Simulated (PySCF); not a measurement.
# C₂H₇NOSi₂: core binding energies at several levels of theory, part 3 of 4

PySCF 2.14.0. Atoms count from 0. Earlier steps stand in the parts before.

## (7) Core holes by ΔSCF: HF, X2C

Job settings and geometry (Å):

```
{"job": {"kind": "xps", "xc": "HF"}, "charge": 0, "multiplicity": 1}
C     -2.671677    -0.144469     0.048553
O     -1.367810     0.370855    -0.018584
Si     0.013111    -0.556534     0.066571
Si     1.765823     0.981213    -0.153739
C      3.346442     0.006972    -0.019467
N      4.299376    -0.648445     0.072697
H     -3.383615     0.690511    -0.028548
H     -2.859286    -0.667641     1.004155
H     -2.879292    -0.848730    -0.778054
H      0.067324    -1.569921    -1.034430
H      0.113752    -1.276995     1.375025
H      1.785057     1.993442     0.939474
H      1.777807     1.654156    -1.483403
```

Level: delta-SCF UKS HF, pcX-2 on the ionised atom, pcseg-1 elsewhere, spin-free X2C.

The program printed:

```text
ground state, core basis on atom 0 (C), 158 functions
  cycle   1  E = -788.00992463  |g| = 6.60e-01
  cycle   2  E = -788.09498417  |g| = 4.85e-01
  cycle   3  E = -788.14302907  |g| = 8.94e-02
  cycle   4  E = -788.14582054  |g| = 3.90e-02
  cycle   5  E = -788.14620027  |g| = 8.69e-03
  cycle   6  E = -788.14622875  |g| = 3.15e-03
  cycle   7  E = -788.14623228  |g| = 8.77e-04
  cycle   8  E = -788.14623253  |g| = 2.07e-04
  E(ground) = -788.14623253 Eh
hole in C 1s of atom 0
  cycle   1  E = -776.84503194  |g| = 1.48e+00
  cycle   2  E = -777.19948144  |g| = 7.57e-01
  cycle   3  E = -777.38039780  |g| = 1.20e-01
  cycle   4  E = -777.38607807  |g| = 3.70e-02
  cycle   5  E = -777.38688753  |g| = 1.85e-02
  cycle   6  E = -777.38746299  |g| = 1.12e-02
  cycle   7  E = -777.38780915  |g| = 4.82e-03
  cycle   8  E = -777.38785558  |g| = 2.75e-03
  cycle   9  E = -777.38786533  |g| = 9.03e-04
  cycle  10  E = -777.38786693  |g| = 4.43e-04
  E(ion) = -777.38786693 Eh   <S^2> = 0.7947   hole on atom = 1.000   binding energy = 292.750 eV
ground state, core basis on atom 1 (O), 158 functions
  cycle   1  E = -788.18142109  |g| = 3.88e-02
  cycle   2  E = -788.18156276  |g| = 8.87e-03
  cycle   3  E = -788.18157392  |g| = 5.28e-03
  cycle   4  E = -788.18157838  |g| = 5.39e-04
  cycle   5  E = -788.18157852  |g| = 2.06e-04
  E(ground) = -788.18157852 Eh
hole in O 1s of atom 1
  cycle   1  E = -767.59961975  |g| = 2.21e+00
  cycle   2  E = -768.12291359  |g| = 1.18e+00
  cycle   3  E = -768.41982285  |g| = 1.05e-01
  cycle   4  E = -768.42303719  |g| = 2.07e-02
  cycle   5  E = -768.42338565  |g| = 1.09e-02
  cycle   6  E = -768.42350506  |g| = 5.17e-03
  cycle   7  E = -768.42352794  |g| = 2.46e-03
  cycle   8  E = -768.42353249  |g| = 6.30e-04
  cycle   9  E = -768.42353301  |g| = 2.27e-04
  E(ion) = -768.42353301 Eh   <S^2> = 0.7688   hole on atom = 1.000   binding energy = 537.644 eV
ground state, core basis on atom 2 (Si), 169 functions
  cycle   1  E = -788.21962128  |g| = 8.35e-02
  cycle   2  E = -788.21999824  |g| = 2.96e-02
  cycle   3  E = -788.22012700  |g| = 1.15e-02
  cycle   4  E = -788.22015196  |g| = 8.70e-04
  cycle   5  E = -788.22015237  |g| = 3.43e-04
  E(ground) = -788.22015237 Eh
hole in Si 1s of atom 2
  cycle   1  E = -719.24035505  |g| = 4.32e+00
  cycle   2  E = -720.18817160  |g| = 1.01e+00
  cycle   3  E = -720.29089623  |g| = 1.11e-01
  cycle   4  E = -720.29418135  |g| = 4.98e-02
  cycle   5  E = -720.29515579  |g| = 9.53e-03
  cycle   6  E = -720.29522000  |g| = 4.57e-03
  cycle   7  E = -720.29524137  |g| = 2.38e-03
  cycle   8  E = -720.29524999  |g| = 1.26e-03
  cycle   9  E = -720.29525430  |g| = 5.40e-04
  cycle  10  E = -720.29525513  |g| = 2.33e-04
  E(ion) = -720.29525513 Eh   <S^2> = 0.7547   hole on atom = 1.000   binding energy = 1848.331 eV
hole in Si 2p of atom 2
  cycle   1  E = -783.95546775  |g| = 1.21e+00
  cycle   2  E = -784.24613326  |g| = 4.09e-01
  cycle   3  E = -784.27851776  |g| = 5.03e-02
  cycle   4  E = -784.27946466  |g| = 2.97e-02
  cycle   5  E = -784.27989156  |g| = 8.23e-03
  cycle   6  E = -784.27997120  |g| = 4.87e-03
  cycle   7  E = -784.28000854  |g| = 2.60e-03
  cycle   8  E = -784.28002180  |g| = 1.16e-03
  cycle   9  E = -784.28002545  |g| = 4.05e-04
  E(ion) = -784.28002545 Eh   <S^2> = 0.7600   hole on atom = 1.002   binding energy = 107.216 eV
  2p3/2 = 107.027 eV   2p1/2 = 107.622 eV
ground state, core basis on atom 3 (Si), 169 functions
  cycle   1  E = -788.21262602  |g| = 7.27e-02
  cycle   2  E = -788.21281473  |g| = 7.38e-03
  cycle   3  E = -788.21282395  |g| = 4.47e-03
  cycle   4  E = -788.21282815  |g| = 1.19e-03
  cycle   5  E = -788.21282868  |g| = 3.77e-04
  E(ground) = -788.21282868 Eh
hole in Si 1s of atom 3
  cycle   1  E = -719.23326747  |g| = 4.32e+00
  cycle   2  E = -720.17570486  |g| = 1.02e+00
  cycle   3  E = -720.27894333  |g| = 1.64e-01
  cycle   4  E = -720.28513620  |g| = 1.03e-01
  cycle   5  E = -720.28977355  |g| = 8.92e-03
  cycle   6  E = -720.28983489  |g| = 3.37e-03
  cycle   7  E = -720.28985374  |g| = 1.85e-03
  cycle   8  E = -720.28986354  |g| = 1.14e-03
  cycle   9  E = -720.28986842  |g| = 8.40e-04
  cycle  10  E = -720.28987082  |g| = 7.43e-04
  cycle  11  E = -720.28987299  |g| = 7.17e-04
  cycle  12  E = -720.28987587  |g| = 6.99e-04
  cycle  13  E = -720.28988866  |g| = 6.20e-04
  cycle  14  E = -720.28991307  |g| = 4.30e-04
  cycle  15  E = -720.28992456  |g| = 2.05e-04
  E(ion) = -720.28992456 Eh   <S^2> = 0.7662   hole on atom = 1.000   binding energy = 1848.276 eV
hole in Si 2p of atom 3
  cycle   1  E = -783.94419560  |g| = 1.20e+00
  cycle   2  E = -784.22654508  |g| = 4.23e-01
  cycle   3  E = -784.26339767  |g| = 1.12e-01
  cycle   4  E = -784.26813959  |g| = 3.88e-02
  cycle   5  E = -784.26892606  |g| = 7.31e-03
  cycle   6  E = -784.26900217  |g| = 4.00e-03
  cycle   7  E = -784.26904140  |g| = 2.41e-03
  cycle   8  E = -784.26906257  |g| = 1.90e-03
  cycle   9  E = -784.26907603  |g| = 1.79e-03
  cycle  10  E = -784.26908783  |g| = 1.75e-03
  cycle  11  E = -784.26910990  |g| = 1.70e-03
  cycle  12  E = -784.26919747  |g| = 1.49e-03
  cycle  13  E = -784.26933119  |g| = 9.78e-04
  cycle  14  E = -784.26935553  |g| = 4.85e-04
  cycle  15  E = -784.26936315  |g| = 1.54e-04
  E(ion) = -784.26936315 Eh   <S^2> = 0.8146   hole on atom = 1.002   binding energy = 107.307 eV
  2p3/2 = 107.092 eV   2p1/2 = 107.686 eV
ground state, core basis on atom 4 (C), 158 functions
  cycle   1  E = -788.15144373  |g| = 3.07e-02
  cycle   2  E = -788.15155925  |g| = 7.82e-03
  cycle   3  E = -788.15156661  |g| = 6.16e-03
  cycle   4  E = -788.15157509  |g| = 6.62e-04
  cycle   5  E = -788.15157531  |g| = 1.86e-04
  E(ground) = -788.15157531 Eh
hole in C 1s of atom 4
  cycle   1  E = -776.88903644  |g| = 1.48e+00
  cycle   2  E = -777.09325910  |g| = 9.77e-01
  cycle   3  E = -777.38749210  |g| = 3.05e-01
  cycle   4  E = -777.42343926  |g| = 5.68e-02
  cycle   5  E = -777.42602125  |g| = 2.86e-02
  cycle   6  E = -777.42839019  |g| = 2.77e-02
  cycle   7  E = -777.43060699  |g| = 2.75e-02
  cycle   8  E = -777.43627917  |g| = 2.53e-02
  cycle   9  E = -777.41704200  |g| = 1.06e-01
  cycle  10  E = -777.44300731  |g| = 1.11e-02
  cycle  11  E = -777.44389567  |g| = 1.32e-03
  cycle  12  E = -777.44389767  |g| = 4.18e-04
  E(ion) = -777.44389767 Eh   <S^2> = 1.3393   hole on atom = 1.000   binding energy = 291.371 eV
ground state, core basis on atom 5 (N), 158 functions
  cycle   1  E = -788.15858643  |g| = 3.02e-02
  cycle   2  E = -788.15863770  |g| = 1.50e-02
  cycle   3  E = -788.15867607  |g| = 6.54e-03
  cycle   4  E = -788.15868495  |g| = 2.56e-04
  E(ground) = -788.15868495 Eh
hole in N 1s of atom 5
  cycle   1  E = -772.56703192  |g| = 1.82e+00
  cycle   2  E = -772.82309978  |g| = 1.24e+00
  cycle   3  E = -773.25094984  |g| = 2.19e-01
  cycle   4  E = -773.26953582  |g| = 5.61e-02
  cycle   5  E = -773.27174451  |g| = 2.73e-02
  cycle   6  E = -773.27389781  |g| = 2.18e-02
  cycle   7  E = -773.27620745  |g| = 1.70e-02
  cycle   8  E = -773.27799778  |g| = 1.06e-02
  cycle   9  E = -773.27830721  |g| = 1.90e-03
  cycle  10  E = -773.27830882  |g| = 1.07e-03
  cycle  11  E = -773.27831074  |g| = 3.84e-04
  E(ion) = -773.27831074 Eh   <S^2> = 1.0002   hole on atom = 1.000   binding energy = 404.916 eV
```

Run time: 55 s. Hardware: 1 thread of Arm Neoverse V1, shared host; peak memory 0.56 GiB.

Binding energies by hole, beside the orbital energy of the ground state; the difference holds orbital relaxation and, for a density functional, its self-interaction error:

| hole | stands for | environment | ΔSCF (eV; 2p as the shell's mean) | −ε (eV) | ⟨S²⟩ |
| --- | --- | --- | --- | --- | --- |
| C1s on C0 | C0 | methyl carbon bonded to O | 292.75 | 307.5 | 0.795 |
| O1s on O1 | O1 | oxygen bonded to C, Si | 537.64 | 560.1 | 0.769 |
| Si1s on Si2 | Si2 | silicon bonded to O, Si, 2 H | 1848.33 | 1877.0 | 0.755 |
| Si2p on Si2 | Si2 | silicon bonded to O, Si, 2 H | 107.23 | 116.1 | 0.760 |
| Si1s on Si3 | Si3 | silicon bonded to C, Si, 2 H | 1848.28 | 1877.0 | 0.766 |
| Si2p on Si3 | Si3 | silicon bonded to C, Si, 2 H | 107.29 | 116.1 | 0.815 |
| C1s on C4 | C4 | nitrile carbon | 291.37 (doubtful) | 306.5 | 1.339 |
| N1s on N5 | N5 | nitrile nitrogen | 404.92 (doubtful) | 424.3 | 1.000 |

Doubtful: the ion did not converge, its hole moved, or its ⟨S²⟩ is well above 0.75.

With the spin-orbit splitting: Si2 2p3/2 107.03, 2p1/2 107.62 eV; Si3 2p3/2 107.09, 2p1/2 107.69 eV. The table gives each 2p level as the mean over the whole 2p shell (two parts 2p3/2, one part 2p1/2), which differs a little from the single hole in the log.

## (8) Core holes by ΔSCF: SCAN, X2C

The job, as its differences from that of step 7:

```diff
@@ -1,2 +1,2 @@
-{"job": {"kind": "xps", "xc": "HF"}, "charge": 0, "multiplicity": 1}
+{"job": {"kind": "xps", "basis": "pcX-1"}, "charge": 0, "multiplicity": 1}
 C     -2.671677    -0.144469     0.048553
```

With the program's defaults for keys left out, this is: delta-SCF UKS SCAN, pcX-1 on the ionised atom, pcseg-1 elsewhere, spin-free X2C.

The program printed:

```text
ground state, core basis on atom 0 (C), 137 functions
  cycle   1  E = -790.33781034  |g| = 6.74e-01
  cycle   2  E = -789.93667839  |g| = 1.51e+00
  cycle   3  E = -790.42008089  |g| = 2.39e-01
  cycle   4  E = -790.42845546  |g| = 1.56e-01
  cycle   5  E = -790.43372923  |g| = 3.24e-02
  cycle   6  E = -790.43400373  |g| = 7.06e-03
  cycle   7  E = -790.43402000  |g| = 1.34e-03
  cycle   8  E = -790.43402086  |g| = 7.08e-04
  cycle   9  E = -790.43402152  |g| = 1.01e-04
  E(ground) = -790.50692192 Eh
hole in C 1s of atom 0
  cycle   1  E = -779.12921355  |g| = 1.49e+00
  cycle   2  E = -776.34590581  |g| = 2.42e+00
  cycle   3  E = -778.12691258  |g| = 1.73e+00
  cycle   4  E = -779.62816740  |g| = 3.34e-01
  cycle   5  E = -779.65399602  |g| = 2.37e-01
  cycle   6  E = -779.67364777  |g| = 7.55e-02
  cycle   7  E = -779.67422766  |g| = 7.00e-02
  cycle   8  E = -779.67639723  |g| = 1.38e-02
  cycle   9  E = -779.67651720  |g| = 2.66e-03
  cycle  10  E = -779.67652442  |g| = 1.30e-03
  cycle  11  E = -779.67652462  |g| = 5.62e-04
  cycle  12  E = -779.67652712  |g| = 1.48e-04
  E(ion) = -779.74866228 Eh   <S^2> = 0.7718   hole on atom = 1.000   binding energy = 292.747 eV
ground state, core basis on atom 1 (O), 137 functions
  cycle   1  E = -790.43704225  |g| = 4.19e-02
  cycle   2  E = -790.43676830  |g| = 4.94e-02
  cycle   3  E = -790.43740014  |g| = 7.15e-03
  cycle   4  E = -790.43740235  |g| = 6.94e-03
  cycle   5  E = -790.43741105  |g| = 7.50e-04
  cycle   6  E = -790.43741093  |g| = 5.13e-04
  cycle   7  E = -790.43740911  |g| = 5.88e-05
  E(ground) = -790.50774739 Eh
hole in O 1s of atom 1
  cycle   1  E = -769.82642225  |g| = 2.22e+00
  cycle   2  E = -768.05886955  |g| = 2.57e+00
  cycle   3  E = -770.15671261  |g| = 9.25e-01
  cycle   4  E = -770.36027138  |g| = 7.47e-01
  cycle   5  E = -770.55200889  |g| = 4.27e-01
  cycle   6  E = -770.64394839  |g| = 6.19e-02
  cycle   7  E = -770.64596353  |g| = 1.12e-02
  cycle   8  E = -770.64603661  |g| = 3.50e-03
  cycle   9  E = -770.64604694  |g| = 1.41e-03
  cycle  10  E = -770.64604711  |g| = 5.20e-04
  cycle  11  E = -770.64604817  |g| = 2.65e-04
  E(ion) = -770.71711318 Eh   <S^2> = 0.7616   hole on atom = 1.000   binding energy = 538.531 eV
ground state, core basis on atom 2 (Si), 149 functions
  cycle   1  E = -790.53249327  |g| = 1.82e-01
  cycle   2  E = -790.53255572  |g| = 3.49e-02
  cycle   3  E = -790.53242814  |g| = 3.43e-02
  cycle   4  E = -790.53253873  |g| = 2.15e-02
  cycle   5  E = -790.53262823  |g| = 7.00e-03
  cycle   6  E = -790.53263855  |g| = 4.57e-04
  E(ground) = -790.56359930 Eh
hole in Si 1s of atom 2
  cycle   1  E = -721.57037549  |g| = 4.35e+00
  cycle   2  E = -720.87199091  |g| = 2.43e+00
  cycle   3  E = -717.99600806  |g| = 2.32e+00
  cycle   4  E = -722.37764493  |g| = 7.25e-01
  cycle   5  E = -722.45913004  |g| = 6.44e-01
  cycle   6  E = -722.61915183  |g| = 1.68e-01
  cycle   7  E = -722.62788959  |g| = 9.95e-02
  cycle   8  E = -722.63205216  |g| = 4.01e-02
  cycle   9  E = -722.63280742  |g| = 4.96e-03
  cycle  10  E = -722.63282148  |g| = 1.68e-03
  cycle  11  E = -722.63282428  |g| = 5.01e-04
  cycle  12  E = -722.63282540  |g| = 1.50e-04
  E(ion) = -722.67177297 Eh   <S^2> = 0.7523   hole on atom = 1.000   binding energy = 1847.431 eV
hole in Si 2p of atom 2
  cycle   1  E = -786.22769835  |g| = 1.23e+00
  cycle   2  E = -785.93514900  |g| = 1.21e+00
  cycle   3  E = -786.41570860  |g| = 5.19e-01
  cycle   4  E = -786.49841978  |g| = 3.43e-01
  cycle   5  E = -786.54764625  |g| = 1.15e-01
  cycle   6  E = -786.55309429  |g| = 5.36e-02
  cycle   7  E = -786.55430083  |g| = 7.60e-03
  cycle   8  E = -786.55432266  |g| = 3.01e-03
  cycle   9  E = -786.55432733  |g| = 5.39e-04
  cycle  10  E = -786.55432817  |g| = 2.07e-04
  E(ion) = -786.59596855 Eh   <S^2> = 0.7515   hole on atom = 1.002   binding energy = 107.965 eV
  2p3/2 = 107.717 eV   2p1/2 = 108.339 eV
ground state, core basis on atom 3 (Si), 149 functions
  cycle   1  E = -790.53035881  |g| = 1.81e-01
  cycle   2  E = -790.53028069  |g| = 4.73e-02
  cycle   3  E = -790.52948619  |g| = 7.49e-02
  cycle   4  E = -790.53060551  |g| = 2.71e-02
  cycle   5  E = -790.53077044  |g| = 8.23e-03
  cycle   6  E = -790.53078430  |g| = 1.64e-03
  cycle   7  E = -790.53078252  |g| = 1.43e-04
  E(ground) = -790.56203923 Eh
hole in Si 1s of atom 3
  cycle   1  E = -721.57077174  |g| = 4.35e+00
  cycle   2  E = -719.78698403  |g| = 2.55e+00
  cycle   3  E = -716.13070450  |g| = 2.76e+00
  cycle   4  E = -722.50066264  |g| = 4.78e-01
  cycle   5  E = -722.52036767  |g| = 4.81e-01
  cycle   6  E = -722.61103872  |g| = 2.11e-01
  cycle   7  E = -722.63261265  |g| = 3.58e-02
  cycle   8  E = -722.63323451  |g| = 1.30e-02
  cycle   9  E = -722.63329792  |g| = 5.54e-03
  cycle  10  E = -722.63331327  |g| = 1.19e-03
  cycle  11  E = -722.63331291  |g| = 3.70e-04
  E(ion) = -722.67311665 Eh   <S^2> = 0.7523   hole on atom = 1.000   binding energy = 1847.352 eV
hole in Si 2p of atom 3
  cycle   1  E = -786.22541661  |g| = 1.23e+00
  cycle   2  E = -784.31526514  |g| = 1.75e+00
  cycle   3  E = -785.93696395  |g| = 1.10e+00
  cycle   4  E = -786.48921004  |g| = 3.09e-01
  cycle   5  E = -786.51526965  |g| = 2.80e-01
  cycle   6  E = -786.54817062  |g| = 9.36e-02
  cycle   7  E = -786.55183019  |g| = 2.04e-02
  cycle   8  E = -786.55200281  |g| = 5.98e-03
  cycle   9  E = -786.55202057  |g| = 1.41e-03
  cycle  10  E = -786.55202315  |g| = 4.27e-04
  E(ion) = -786.59430462 Eh   <S^2> = 0.7518   hole on atom = 1.002   binding energy = 107.968 eV
  2p3/2 = 107.719 eV   2p1/2 = 108.341 eV
ground state, core basis on atom 4 (C), 137 functions
  cycle   1  E = -790.43166373  |g| = 5.16e-02
  cycle   2  E = -790.43015690  |g| = 9.68e-02
  cycle   3  E = -790.43196349  |g| = 3.64e-02
  cycle   4  E = -790.43230362  |g| = 4.15e-03
  cycle   5  E = -790.43230526  |g| = 1.25e-03
  cycle   6  E = -790.43230724  |g| = 3.97e-04
  E(ground) = -790.50766040 Eh
hole in C 1s of atom 4
  cycle   1  E = -779.16287728  |g| = 1.50e+00
  cycle   2  E = -772.21915301  |g| = 2.90e+00
  cycle   3  E = -774.45986629  |g| = 2.22e+00
  cycle   4  E = -779.47510289  |g| = 7.33e-01
  cycle   5  E = -779.54230780  |g| = 6.13e-01
  cycle   6  E = -779.39529978  |g| = 5.94e-01
  cycle   7  E = -779.70923967  |g| = 7.67e-02
  cycle   8  E = -779.71166680  |g| = 3.13e-02
  cycle   9  E = -779.71249954  |g| = 1.10e-02
  cycle  10  E = -779.71263175  |g| = 6.57e-03
  cycle  11  E = -779.71271580  |g| = 4.43e-03
  cycle  12  E = -779.71275422  |g| = 1.86e-03
  cycle  13  E = -779.71275974  |g| = 6.88e-04
  cycle  14  E = -779.71276218  |g| = 2.54e-04
  E(ion) = -779.78606082 Eh   <S^2> = 0.8178   hole on atom = 1.000   binding energy = 291.750 eV
ground state, core basis on atom 5 (N), 137 functions
  cycle   1  E = -790.43464704  |g| = 8.45e-02
  cycle   2  E = -790.42184828  |g| = 2.52e-01
  cycle   3  E = -790.43604537  |g| = 1.41e-02
  cycle   4  E = -790.43609502  |g| = 4.41e-03
  cycle   5  E = -790.43610026  |g| = 1.26e-03
  cycle   6  E = -790.43610067  |g| = 4.96e-04
  E(ground) = -790.50799375 Eh
hole in N 1s of atom 5
  cycle   1  E = -774.84554464  |g| = 1.84e+00
  cycle   2  E = -768.75641621  |g| = 2.98e+00
  cycle   3  E = -773.64804707  |g| = 1.83e+00
  cycle   4  E = -775.41587143  |g| = 5.05e-01
  cycle   5  E = -775.44997360  |g| = 4.86e-01
  cycle   6  E = -775.53658254  |g| = 1.18e-01
  cycle   7  E = -775.54605248  |g| = 5.04e-02
  cycle   8  E = -775.54767909  |g| = 1.12e-02
  cycle   9  E = -775.54784498  |g| = 6.52e-03
  cycle  10  E = -775.54791475  |g| = 3.70e-03
  cycle  11  E = -775.54794465  |g| = 1.28e-03
  cycle  12  E = -775.54794565  |g| = 4.67e-04
  E(ion) = -775.61974683 Eh   <S^2> = 0.8178   hole on atom = 1.000   binding energy = 405.130 eV
```

It took 47 s on 1 thread of Arm Neoverse V1, shared host; peak memory 0.56 GiB.

The holes in one table. −ε is the ground-state orbital energy:

| hole | stands for | environment | ΔSCF (eV; 2p as the shell's mean) | −ε (eV) | ⟨S²⟩ |
| --- | --- | --- | --- | --- | --- |
| C1s on C0 | C0 | methyl carbon bonded to O | 292.75 | 275.3 | 0.772 |
| O1s on O1 | O1 | oxygen bonded to C, Si | 538.53 | 516.8 | 0.762 |
| Si1s on Si2 | Si2 | silicon bonded to O, Si, 2 H | 1847.43 | 1794.4 | 0.752 |
| Si2p on Si2 | Si2 | silicon bonded to O, Si, 2 H | 107.92 | 97.2 | 0.752 |
| Si1s on Si3 | Si3 | silicon bonded to C, Si, 2 H | 1847.35 | 1794.3 | 0.752 |
| Si2p on Si3 | Si3 | silicon bonded to C, Si, 2 H | 107.93 | 97.2 | 0.752 |
| C1s on C4 | C4 | nitrile carbon | 291.75 | 274.3 | 0.818 |
| N1s on N5 | N5 | nitrile nitrogen | 405.13 | 386.0 | 0.818 |

With the spin-orbit splitting: Si2 2p3/2 107.72, 2p1/2 108.34 eV; Si3 2p3/2 107.72, 2p1/2 108.34 eV. The table gives each 2p level as the mean over the whole 2p shell (two parts 2p3/2, one part 2p1/2), which differs a little from the single hole in the log.

(Part 3 of 4 ends here.)
